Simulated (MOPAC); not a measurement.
**PM6 run of NbH2ClO3 (SMILES [O]=[Nb]([OH])([OH])[Cl])**

Aim: the vertical ionisation energy of NbH2ClO3 at PM6, from 2 runs. 

The results are computed with MOPAC 23.2.5.

1 further run of the same task is left out (set aside as unsound or not needed).

## (1) Starting point

The species is NbH2ClO3 (7 atoms), meant as a singlet with charge 0. SMILES: `[O]=[Nb]([OH])([OH])[Cl]`. Geometry: optimised at PM6. This is one conformer, not always the lowest.

Bond lengths: O1–Nb2 1.721 Å, Nb2–O3 1.889 Å, Nb2–O4 1.889 Å, Nb2–Cl5 2.317 Å, O3–H6 0.933 Å, O4–H7 0.933 Å. Angles: O1–Nb2–O3 108.8°, O1–Nb2–O4 108.8°, O1–Nb2–Cl5 103.2°, O3–Nb2–O4 111.8°, O3–Nb2–Cl5 111.9°, O4–Nb2–Cl5 111.9°, Nb2–O3–H6 133.4°, Nb2–O4–H7 133.4°.

## (2) Vibrational wavenumbers at PM6

clh2nbo3.mop reads:

```
PM6 THERMO FORCE AUX(PRECISION=9) THREADS=1
ClH2NbO3

O -1.297677 1 -1.221772 1 0.169099 1
Nb -0.231575 1 0.125590 1 0.069794 1
O 1.169495 1 -0.112658 1 1.314644 1
O 0.417786 1 0.259729 1 -1.699175 1
Cl -1.589860 1 1.917849 1 0.629761 1
H 1.357082 1 -0.769368 1 1.950542 1
H 0.251677 1 -0.220756 1 -2.481530 1
```

Run with:

```
$ mopac clh2nbo3.mop
```

clh2nbo3.out:

```text
MOPAC v23.2.5
PM6 CALCULATION RESULTS
[...]
           Empirical Formula: H2 O3 Nb Cl  =     7 atoms
      MOLECULAR POINT GROUP   :   Cs
[...]
 DIPOLE           X         Y         Z       TOTAL
 POINT-CHG.    -0.279     1.098     1.984     2.285
 HYBRID         0.506     0.153     0.277     0.597
 SUM            0.227     1.251     2.261     2.594
          GRADIENT NORM =   0.08884
[...]
          ZERO POINT ENERGY      15.315 KCAL/MOL
[...]
 FREQUENCY           125.96         Nb2 -- O 3         +23.6% (155.4%)      6.5%
[...]
 FREQUENCY           150.84         Nb2 -- O 4         +34.9% (155.6%)      0.2%
[...]
 FREQUENCY           795.01         Nb2 -- O 3         +25.9% ( 63.1%)     85.3%
[...]
 FREQUENCY          1000.18         O 1 -- Nb2         +92.5% ( 99.9%)    100.0%
[...]
 FREQUENCY          2430.92         O 4 -- H 7         +49.8% ( 70.9%)     98.5%
[...]
 FREQUENCY          2446.83         O 3 -- H 6         +49.8% ( 70.5%)     98.4%
[...]
   TEMP. (K)   PARTITION FUNCTION   H.O.F.    ENTHALPY  HEAT CAPACITY ENTROPY
                                   KCAL/MOL   CAL/MOLE    CAL/K/MOL  CAL/K/MOL
 298.00  VIB.     0.2847D+02                  2742.7963    17.6095    15.8590
         ROT.     0.2595D+06                   888.2803     2.9808    27.7542
         INT.     0.7388D+07                  3631.0766    20.5904    43.6132
         TRA.     0.2303D+28                  1480.4672     4.9680    41.4408
         TOT.                     -211.688    5111.5438    25.5584    85.0540
 200.00  VIB.     0.6201D+01                  1213.9033    13.2306     9.6957
         ROT.     0.1427D+06                   596.1613     2.9808    26.5655
[...]
           FORCE CONSTANT IN CARTESIAN COORDINATES (Millidynes/A)
    ATOM   CHEMICAL       X               Y               Z
   NUMBER   SYMBOL  FORCE CONSTANT  FORCE CONSTANT  FORCE CONSTANT
      1       O        8.016883        0.453043        0.417238
      2      Nb        9.781342        7.508850        6.558158
      3       O        1.082657        5.897451        0.360731
      4       O        1.082732        2.010701        4.247406
      5      Cl        0.299133        0.739883        2.175760
      6       H        0.560697        2.984074        0.109025
      7       H        0.561276        0.993709        2.098810
[...]
 * JOB ENDED NORMALLY *
[...]
```

It took 0.14 s on 1 thread of Arm Neoverse V1, shared host.

## (3) The doublet cation: a single-point energy at PM6

input.mop reads:

```
DISP 1SCF CHARGE=1 PM6 AUX(PRECISION=6) T=10M THREADS=1
ClH2NbO3

O     -1.297677 +1    -1.221772 +1     0.169099 +1
Nb    -0.231575 +1     0.125590 +1     0.069794 +1
O      1.169495 +1    -0.112658 +1     1.314644 +1
O      0.417786 +1     0.259729 +1    -1.699175 +1
Cl    -1.589860 +1     1.917849 +1     0.629761 +1
H      1.357082 +1    -0.769368 +1     1.950542 +1
H      0.251677 +1    -0.220756 +1    -2.481530 +1
```

Run with:

```
$ mopac input.mop
```

input.out, shortened:

```text
MOPAC v23.2.5
PM6 CALCULATION RESULTS
[...]
           Empirical Formula: H2 O3 Nb Cl  =     7 atoms
      MOLECULAR POINT GROUP   :   Cs
[...]
     SCF FIELD WAS ACHIEVED
[...]
                              SUM =         26.51361 KCAL/MOL = FINAL HEAT OF FORMATION
          TOTAL ENERGY            =      -1261.92849 EV
          ELECTRONIC ENERGY       =      -3284.89718 EV
          CORE-CORE REPULSION     =       2022.96868 EV
          COSMO AREA              =        150.34 SQUARE ANGSTROMS
          COSMO VOLUME            =        164.92 CUBIC ANGSTROMS
          IONIZATION POTENTIAL    =         16.440187 EV
          ALPHA SOMO LUMO (EV)    =        -16.527 -5.253
          BETA  SOMO LUMO (EV)    =        -16.440 -9.981
          NO. OF ALPHA ELECTRONS  =         16
          NO. OF BETA  ELECTRONS  =         15
          MOLECULAR WEIGHT        =        178.3734         POINT GROUP:  Cs
[...]
                             CARTESIAN COORDINATES
   1    O       -1.297677000    -1.221772000     0.169099000
   2   Nb       -0.231575000     0.125590000     0.069794000
   3    O        1.169495000    -0.112658000     1.314644000
   4    O        0.417786000     0.259729000    -1.699175000
   5   Cl       -1.589860000     1.917849000     0.629761000
   6    H        1.357082000    -0.769368000     1.950542000
   7    H        0.251677000    -0.220756000    -2.481530000
           Empirical Formula: H2 O3 Nb Cl  =     7 atoms
      MOLECULAR POINT GROUP   :   Cs
[...]
              NET ATOMIC CHARGES AND DIPOLE CONTRIBUTIONS
  ATOM NO.   TYPE          CHARGE      No. of ELECS.   s-Pop       p-Pop       d-Pop
    1          O          -0.133253        6.1333     1.80473     4.32852
    2         Nb           0.708775        4.2912     0.63338     0.69271     2.96514
    3          O          -0.401284        6.4013     1.66837     4.73291
    4          O          -0.401707        6.4017     1.66811     4.73359
    5         Cl           0.500044        6.5000     1.99237     4.50534     0.00224
    6          H           0.363711        0.6363     0.63629
    7          H           0.363713        0.6363     0.63629
 DIPOLE           X         Y         Z       TOTAL
 POINT-CHG.    -2.097     2.147     0.790     3.104
 HYBRID         0.485     0.258    -0.088     0.557
 SUM           -1.612     2.405     0.702     2.980
[...]
 * JOB ENDED NORMALLY *
[...]
```

It took 0.06 s on 1 thread of Arm Neoverse V1, shared host.

## (4) Outcome

At PM6:

| quantity | value |
| --- | --- |
| run 2, PM6: heat of formation | -211.7 kcal/mol |
| run 2, PM6: lowest harmonic wavenumber | 126 cm⁻¹ |
| run 2, PM6: highest harmonic wavenumber | 2447 cm⁻¹ |
| run 2, PM6: zero-point energy | 64.1 kJ/mol |
| doublet cation: total energy | -46.37502 Eh |
| doublet cation: HOMO energy (over α and β) | -16.44 eV |
| doublet cation: LUMO energy (over α and β) | -9.98 eV |
| doublet cation: heat of formation | 26.5 kcal/mol |
| doublet cation: ⟨S²⟩ | 0.779 |
| vertical ionisation energy (to the doublet cation) | 10.329 eV |

Removing an electron at fixed nuclei costs 10.33 eV (238 kcal/mol). All 15 modes (run 2, PM6) are real, so the shape is a minimum at this level.
